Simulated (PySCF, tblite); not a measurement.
**C4H11AsGaN: geometry, infrared bands and NMR shifts**

Wanted: the infrared bands and NMR shifts of C4H11AsGaN (`CC[C@@H](C#N)[GaH2-][AsH3+]`), by calculation.

The runs use tblite 0.8.0 and PySCF 2.14.0, with density-fitted response routines of our own; the level of theory stands in each step. All values are computed, except where a source is named. Atoms count from 0, in the outputs and in this text.

### 1 The molecule as given

18 atoms, charge 0, multiplicity 1; geometry from: force field or distance geometry start.

Bonds of the start (Å): C0–C1 1.54, C1–C2 1.52, C2–C3 1.48, C3–N4 1.15, C2–Ga5 1.98, Ga5–As6 2.46, C0–H7 1.11, C0–H8 1.12, C0–H9 1.11, C1–H10 1.08, C1–H11 1.13, C2–H12 1.10, Ga5–H13 1.63, Ga5–H14 1.63, As6–H15 1.58, As6–H16 1.56, As6–H17 1.56.

### 2 Optimising the geometry with GFN2-xTB

What the job is given:

```
{"job": {"kind": "relax", "xc": "GFN2-xTB", "basis": "xTB"}, "charge": 0, "multiplicity": 1}
C     -2.479900    -1.111000     0.016300
C     -1.757100     0.190100    -0.363800
C     -0.310800    -0.054400     0.021100
C      0.109900    -1.211100    -0.795800
N      0.452300    -2.119100    -1.422000
Ga     0.884100     1.449300    -0.476300
As     3.136400     0.476400    -0.649400
H     -1.926100    -1.556500     0.868900
H     -2.328800    -1.802700    -0.856000
H     -3.557800    -0.952200     0.203000
H     -1.893500     0.428200    -1.408600
H     -2.144600     1.029600     0.278400
H     -0.232000    -0.226800     1.102300
H      0.828500     2.561400     0.707900
H      0.453400     2.151000    -1.880000
H      3.882300     0.861000     0.693000
H      2.988600    -1.080800    -0.659600
H      3.886400     0.974100    -1.920700
```

The run is started by

```console
OMP_NUM_THREADS=1 python probes_run.py task.json out
```

One launch serves the whole session: the jobs run in the order shown.

Log:

```text
step      E/eV     max force
  0    -558.77068    2.034
  1    -559.03526    1.498
  2    -559.27307    4.002
  3    -559.32536    6.806
  4    -559.61225    1.813
  5    -559.75412    0.872
  6    -559.85725    1.455
  7    -559.91437    1.016
  8    -559.95762    0.503
  9    -559.98688    0.499
 10    -560.01165    0.675
 11    -560.03678    0.491
 12    -560.06063    0.391
 13    -560.08563    0.455
 14    -560.10883    0.497
 15    -560.12562    0.447
 16    -560.13895    0.428
 17    -560.15384    0.416
 18    -560.17084    0.548
 19    -560.18545    0.403
 20    -560.19312    0.192
 21    -560.19695    0.179
 22    -560.20039    0.161
 23    -560.20423    0.149
 24    -560.20828    0.152
 25    -560.21281    0.177
 26    -560.21909    0.300
 27    -560.22784    0.387
 28    -560.23710    0.297
 29    -560.24383    0.201
 30    -560.24798    0.266
 31    -560.25119    0.259
 32    -560.25398    0.524
 33    -560.25713    0.189
 34    -560.26001    0.107
 35    -560.26160    0.138
 36    -560.26519    0.177
 37    -560.26818    0.126
 38    -560.27089    0.122
 39    -560.27281    0.112
 40    -560.27475    0.118
 41    -560.27697    0.104
 42    -560.27938    0.106
 43    -560.28167    0.111
 44    -560.28364    0.103
 45    -560.28511    0.122
 46    -560.28616    0.123
 47    -560.28699    0.106
 48    -560.28774    0.082
 49    -560.28841    0.075
 50    -560.28899    0.058
 51    -560.28951    0.062
 52    -560.29009    0.067
 53    -560.29087    0.086
 54    -560.29191    0.088
 55    -560.29314    0.102
 56    -560.29440    0.082
 57    -560.29567    0.079
 58    -560.29694    0.086
 59    -560.29812    0.106
 60    -560.29913    0.108
 61    -560.30017    0.081
 62    -560.30135    0.091
 63    -560.30260    0.108
 64    -560.30422    0.126
 65    -560.30633    0.117
 66    -560.30879    0.122
 67    -560.31131    0.142
 68    -560.31010    0.303
 69    -560.31543    0.158
 70    -560.31773    0.141
 71    -560.32816    0.194
 72    -560.33092    0.180
 73    -560.33722    0.152
 74    -560.34174    0.183
 75    -560.34552    0.222
 76    -560.35097    0.168
 77    -560.35468    0.126
 78    -560.35782    0.165
 79    -560.36062    0.166
 80    -560.36426    0.164
 81    -560.36811    0.161
 82    -560.37236    0.155
 83    -560.37622    0.190
 84    -560.37766    0.135
 85    -560.38033    0.113
 86    -560.38172    0.099
 87    -560.38388    0.112
 88    -560.38590    0.140
 89    -560.38865    0.132
 90    -560.39075    0.128
 91    -560.39244    0.091
 92    -560.39373    0.076
 93    -560.39529    0.137
 94    -560.39718    0.163
 95    -560.39938    0.109
 96    -560.40157    0.085
 97    -560.40351    0.106
 98    -560.40531    0.152
 99    -560.40735    0.156
100    -560.41006    0.114
101    -560.41323    0.157
102    -560.41644    0.245
103    -560.41940    0.288
104    -560.42294    0.150
105    -560.42637    0.131
106    -560.42900    0.189
107    -560.43048    0.094
108    -560.43202    0.125
109    -560.43409    0.143
110    -560.43637    0.164
111    -560.43809    0.128
112    -560.43933    0.109
113    -560.44042    0.091
114    -560.44206    0.135
115    -560.44480    0.162
116    -560.44725    0.113
117    -560.44899    0.094
118    -560.45084    0.094
119    -560.45276    0.108
120    -560.45462    0.118
121    -560.45440    0.123
122    -560.45668    0.094
123    -560.45740    0.069
124    -560.45896    0.083
125    -560.45984    0.089
126    -560.46117    0.079
127    -560.46191    0.125
128    -560.46265    0.109
129    -560.46334    0.051
130    -560.46414    0.074
131    -560.46509    0.129
132    -560.46652    0.159
133    -560.46809    0.184
134    -560.46960    0.112
135    -560.47076    0.067
136    -560.47113    0.146
137    -560.47228    0.117
138    -560.47293    0.068
139    -560.47389    0.057
140    -560.47450    0.067
141    -560.47510    0.054
142    -560.47558    0.043
143    -560.47590    0.046
144    -560.47625    0.047
145    -560.47659    0.042
146    -560.47690    0.048
147    -560.47722    0.049
148    -560.47764    0.069
149    -560.47816    0.076
150    -560.47861    0.081
151    -560.47890    0.040
152    -560.47914    0.034
153    -560.47936    0.034
154    -560.47955    0.034
155    -560.47976    0.039
156    -560.47990    0.034
157    -560.48001    0.022
158    -560.48010    0.018
159    -560.48017    0.015
160    -560.48021    0.015
161    -560.48023    0.010
162    -560.48026    0.009
```

Step by step: (not every step is listed)

```csv
step,energy from step 0 (eV),largest force (eV/Å)
0,0.0000,2.0342
1,-0.2646,1.4980
2,-0.5024,4.0016
3,-0.5547,6.8059
4,-0.8416,1.8128
5,-0.9834,0.8723
6,-1.0866,1.4548
7,-1.1437,1.0160
8,-1.1869,0.5028
22,-1.4297,0.1608
36,-1.4945,0.1766
50,-1.5183,0.0582
64,-1.5335,0.1265
78,-1.5871,0.1646
92,-1.6231,0.0764
106,-1.6583,0.1885
120,-1.6839,0.1179
134,-1.6989,0.1118
148,-1.7070,0.0691
157,-1.7093,0.0220
158,-1.7094,0.0176
159,-1.7095,0.0153
160,-1.7095,0.0147
161,-1.7096,0.0101
162,-1.7096,0.0085
```

Distances of close pairs at the start and the end, largest changes first:

```csv
bond,before (Å),after (Å),change (Å)
Ga5–As6,2.460,2.717,+0.258
C2–Ga5,1.984,2.102,+0.118
As6–H16,1.564,1.479,-0.085
As6–H15,1.583,1.504,-0.079
As6–H17,1.558,1.483,-0.075
C2–C3,1.477,1.410,-0.067
Ga5–H14,1.627,1.569,-0.058
Ga5–H13,1.625,1.574,-0.052
```

The next job starts from the end point, and lists it.

### 3 Vibrational analysis with GFN2-xTB

What the job is given:

```
{"job": {"kind": "ir", "xc": "GFN2-xTB", "basis": "xTB"}, "charge": 0, "multiplicity": 1}
C     -2.587569    -1.122884    -0.439494
C     -1.682353     0.103139    -0.433966
C     -0.492323    -0.051097     0.529058
C      0.402308    -1.060422     0.117948
N      1.244113    -1.730902    -0.304067
Ga     0.763974     1.606282     0.226498
As     2.769359     0.390898    -1.146070
H     -2.992573    -1.304433     0.555017
H     -2.027956    -2.004207    -0.748616
H     -3.417881    -0.979894    -1.127999
H     -1.294996     0.281287    -1.447023
H     -2.255639     0.991473    -0.138377
H     -0.827238    -0.228358     1.557804
H      1.688440     2.150937     1.377927
H      0.214412     2.648173    -0.810538
H      3.864441     1.244073    -1.724310
H      3.746076    -0.351671    -0.319943
H      2.876645    -0.576076    -2.265026
```

Log:

```text
mode    cm-1     km/mol
  1      26.7      2.63
  2      75.0      1.07
  3      79.9      1.86
  4     103.6      0.90
  5     117.9      1.16
  6     125.2     14.48
  7     167.3     29.04
  8     181.5      8.27
  9     248.3      1.67
 10     258.7      3.83
 11     269.1      6.99
 12     287.0      6.75
 13     355.4     65.87
 14     395.8     12.61
 15     424.4     18.70
 16     509.4    262.16
 17     523.0    198.25
 18     591.8     27.74
 19     672.9    358.07
 20     803.5      3.86
 21     898.2     24.94
 22     926.8    355.75
 23     945.9     44.45
 24     988.4    112.57
 25    1003.5      2.62
 26    1015.9     95.82
 27    1066.7      5.54
 28    1095.0      1.89
 29    1117.4     35.33
 30    1222.4      9.46
 31    1275.4     10.60
 32    1315.9      5.62
 33    1414.9      3.39
 34    1466.7      0.14
 35    1497.8      4.95
 36    1500.3      1.63
 37    1567.1    216.82
 38    1619.0    623.86
 39    1901.1    585.55
 40    2030.8    450.47
 41    2063.3    336.82
 42    2299.2    422.80
 43    2886.6     31.86
 44    2892.1     28.72
 45    2908.2     29.38
 46    3022.8     35.49
 47    3029.3     27.64
 48    3033.1     28.35
```

Which atoms move in the most intense modes:

```csv
cm⁻¹,km/mol,atoms
509,262.2,"H13 35 %, H14 32 %, C3 11 %"
673,358.1,"H14 55 %, H13 42 %"
927,355.8,"H17 35 %, H16 34 %, H15 25 %"
1619,623.9,"H14 66 %, H13 32 %"
1901,585.5,H15 98 %
2031,450.5,H17 97 %
2063,336.8,H16 97 %
2299,422.8,"C3 61 %, N4 38 %"
```

### 4 Shielding tensors: PBE0/pcSseg-1

The job, as its differences from that of step 3:

```diff
@@ -1,2 +1,2 @@
-{"job": {"kind": "ir", "xc": "GFN2-xTB", "basis": "xTB"}, "charge": 0, "multiplicity": 1}
+{"job": {"kind": "nmr", "xc": "PBE0", "basis": "pcSseg-1"}, "charge": 0, "multiplicity": 1}
 C     -2.587569    -1.122884    -0.439494
```

With the program's defaults for keys left out, this is: GIAO PBE0/pcSseg-1 NMR shielding, non-relativistic, gas phase.

Log:

```text
coarse grid: 67784 points
cycle   1  E = -4373.1110209636  dE = -8.268e-01  |g| = 1.233e+00  |ddm| = 3.937e+00
cycle   2  E = -4372.9754016776  dE =  1.356e-01  |g| = 1.427e+00  |ddm| = 1.436e+00
cycle   3  E = -4373.1964494871  dE = -2.210e-01  |g| = 4.191e-01  |ddm| = 1.109e+00
cycle   4  E = -4373.2302096376  dE = -3.376e-02  |g| = 1.390e-01  |ddm| = 3.575e-01
cycle   5  E = -4373.2336469850  dE = -3.437e-03  |g| = 2.402e-02  |ddm| = 1.037e-01
cycle   6  E = -4373.2337231265  dE = -7.614e-05  |g| = 3.993e-03  |ddm| = 1.804e-02
cycle   7  E = -4373.2337247611  dE = -1.635e-06  |g| = 1.063e-03  |ddm| = 4.309e-03
final grid: 141280 points
cycle   8  E = -4373.2336769325  dE = -1.053e-07  |g| = 1.216e-03  |ddm| = 3.508e-03
cycle   9  E = -4373.2336767178  dE =  2.147e-07  |g| = 1.659e-03  |ddm| = 2.671e-03
cycle  10  E = -4373.2336772279  dE = -5.101e-07  |g| = 4.365e-04  |ddm| = 1.426e-03
cycle  11  E = -4373.2336772702  dE = -4.237e-08  |g| = 5.864e-05  |ddm| = 3.596e-04
cycle  12  E = -4373.2336772708  dE = -5.666e-10  |g| = 8.977e-06  |ddm| = 3.991e-05
converged SCF energy = -4373.2336772708

GIAO shielding tensors (ppm)
atom      isotropic    diamagn.    paramagn.     s11        s22        s33       span
  0 C      168.016     245.688     -77.672    152.608    163.988    187.452     34.843
  1 C      155.029     247.408     -92.379    143.656    154.256    167.175     23.519
  2 C      169.680     255.251     -85.571    157.780    171.631    179.629     21.849
  3 C       41.672     264.188    -222.516    -83.802    -63.759    272.577    356.378
  4 N      -24.950     343.821    -368.771   -185.773   -131.719    242.644    428.417
  5 Ga    1382.854    2635.459   -1252.605   1258.644   1398.641   1491.278    232.635
  6 As    1860.863    2875.922   -1015.059   1833.290   1859.128   1890.171     56.881
  7 H       30.804      28.590       2.214     26.634     28.578     37.200     10.566
  8 H       30.198      29.309       0.888     25.585     30.113     34.895      9.310
  9 H       30.387      27.085       3.302     25.412     27.470     38.280     12.868
 10 H       29.634      31.746      -2.112     24.035     31.510     33.356      9.321
 11 H       29.865      30.937      -1.072     23.867     30.158     35.571     11.704
 12 H       30.145      32.198      -2.053     25.786     28.525     36.124     10.338
 13 H       25.876      27.690      -1.813     19.423     22.378     35.828     16.405
 14 H       26.186      27.991      -1.805     20.464     22.342     35.752     15.288
 15 H       28.590      27.604       0.986     21.303     21.561     42.905     21.602
 16 H       28.273      29.599      -1.326     21.122     22.761     40.935     19.813
 17 H       28.105      29.540      -1.435     20.532     22.934     40.850     20.318
```

Run time: 90 s. Hardware: 1 thread of Arm Neoverse N1, shared host; peak memory 1.1 GiB.

The references, computed at this level on geometries of the same kind, shield at (ppm): 1H TMS 31.72, 13C TMS 186.9, 15N NH3 267.7, 75As AsH3 1989. Their shielding less the atom's gives the shift. The references are single molecules in the gas phase, so shifts against H2O, NH3, PH3, H3PO4 or CFCl3 are not on the usual liquid scales and can be off by tens of ppm. Shifts against hydride references such as AlH4− lie on their own scale. Atoms listed in one row are averaged.

```csv
atoms,environment,σ (ppm),δ (ppm)
C3,nitrile carbon,41.7,145.3
C1,sp3 CH2,155.0,31.9
C0,methyl carbon,168.0,18.9
C2,"sp3 CH bonded to Ga, α to a nitrile",169.7,17.2
H13,"hydrogen on a Ga bonded to C, As",25.88,5.84
H14,"hydrogen on a Ga bonded to C, As",26.19,5.53
"H15, H16, H17",hydrogen on an arsenic bonded to Ga,28.32,3.39
H10,hydrogen on an sp3 CH2,29.63,2.08
H11,hydrogen on an sp3 CH2,29.87,1.85
H12,"hydrogen on an sp3 CH bonded to Ga, α to a nitrile",30.14,1.57
"H7, H8, H9",hydrogen on a methyl carbon,30.46,1.25
N4,nitrile nitrogen,-24.9,292.7
Ga5,"Ga bonded to C, As, 2 H",1383,–
As6,"arsenic bonded to Ga, 3 H",1861,128
```

The run also stored atomic charges by several schemes (e):

```csv
atoms,Mulliken,IAO,Hirshfeld,ESP fit
C0,-0.24,-0.42,-0.12,-0.37
C1,-0.23,-0.22,-0.06,0.41
C2,-0.60,-0.40,-0.11,-0.32
C3,0.18,0.15,0.07,0.31
N4,-0.35,-0.34,-0.24,-0.50
Ga5,0.54,0.33,0.29,0.49
As6,-0.18,0.32,0.22,0.08
```

Mayer bond orders: C0–C1 1.05, C1–C2 0.98, C2–C3 1.04, C3–N4 2.87, C2–Ga5 0.62, Ga5–As6 0.31.

### 5 Outcome

| quantity | value |
| --- | --- |
| strongest single infrared mode (GFN2-xTB) | 1619 cm⁻¹, 624 km/mol |
| zero-point energy (GFN2-xTB) | 77.5 kcal/mol |
| 13C shifts against TMS (PBE0/pcSseg-1) | 145.3, 31.9, 18.9, 17.2 ppm |
| 1H shifts against TMS (PBE0/pcSseg-1, means over atoms taken as alike) | 5.84, 5.53, 3.39, 2.08, 1.85, 1.57, 1.25 ppm |
| 15N shifts against NH3 (PBE0/pcSseg-1) | 292.7 ppm |
| 75As shifts against AsH3 (PBE0/pcSseg-1) | 128 ppm |
| shieldings of Ga (PBE0/pcSseg-1) | Ga5 1382.9 ppm |

Relaxing lowered the energy by 1.710 eV in 162 steps; the close pair that moved most is Ga5–As6, from 2.460 to 2.717 Å. All 48 modes are real, so the xTB geometry is a minimum. The strongest single mode, at 1619 cm⁻¹, moves mainly H14. GFN2-xTB is a fitted tight-binding method: band positions and strengths are rough. Its intensities can rank the bands wrongly. At PBE0/pcSseg-1: Shielding is most anisotropic at N4 (span 428 ppm, paramagnetic term -369 ppm). Spin-orbit coupling is left out, which matters for shieldings and couplings at and beside the heavy atoms.
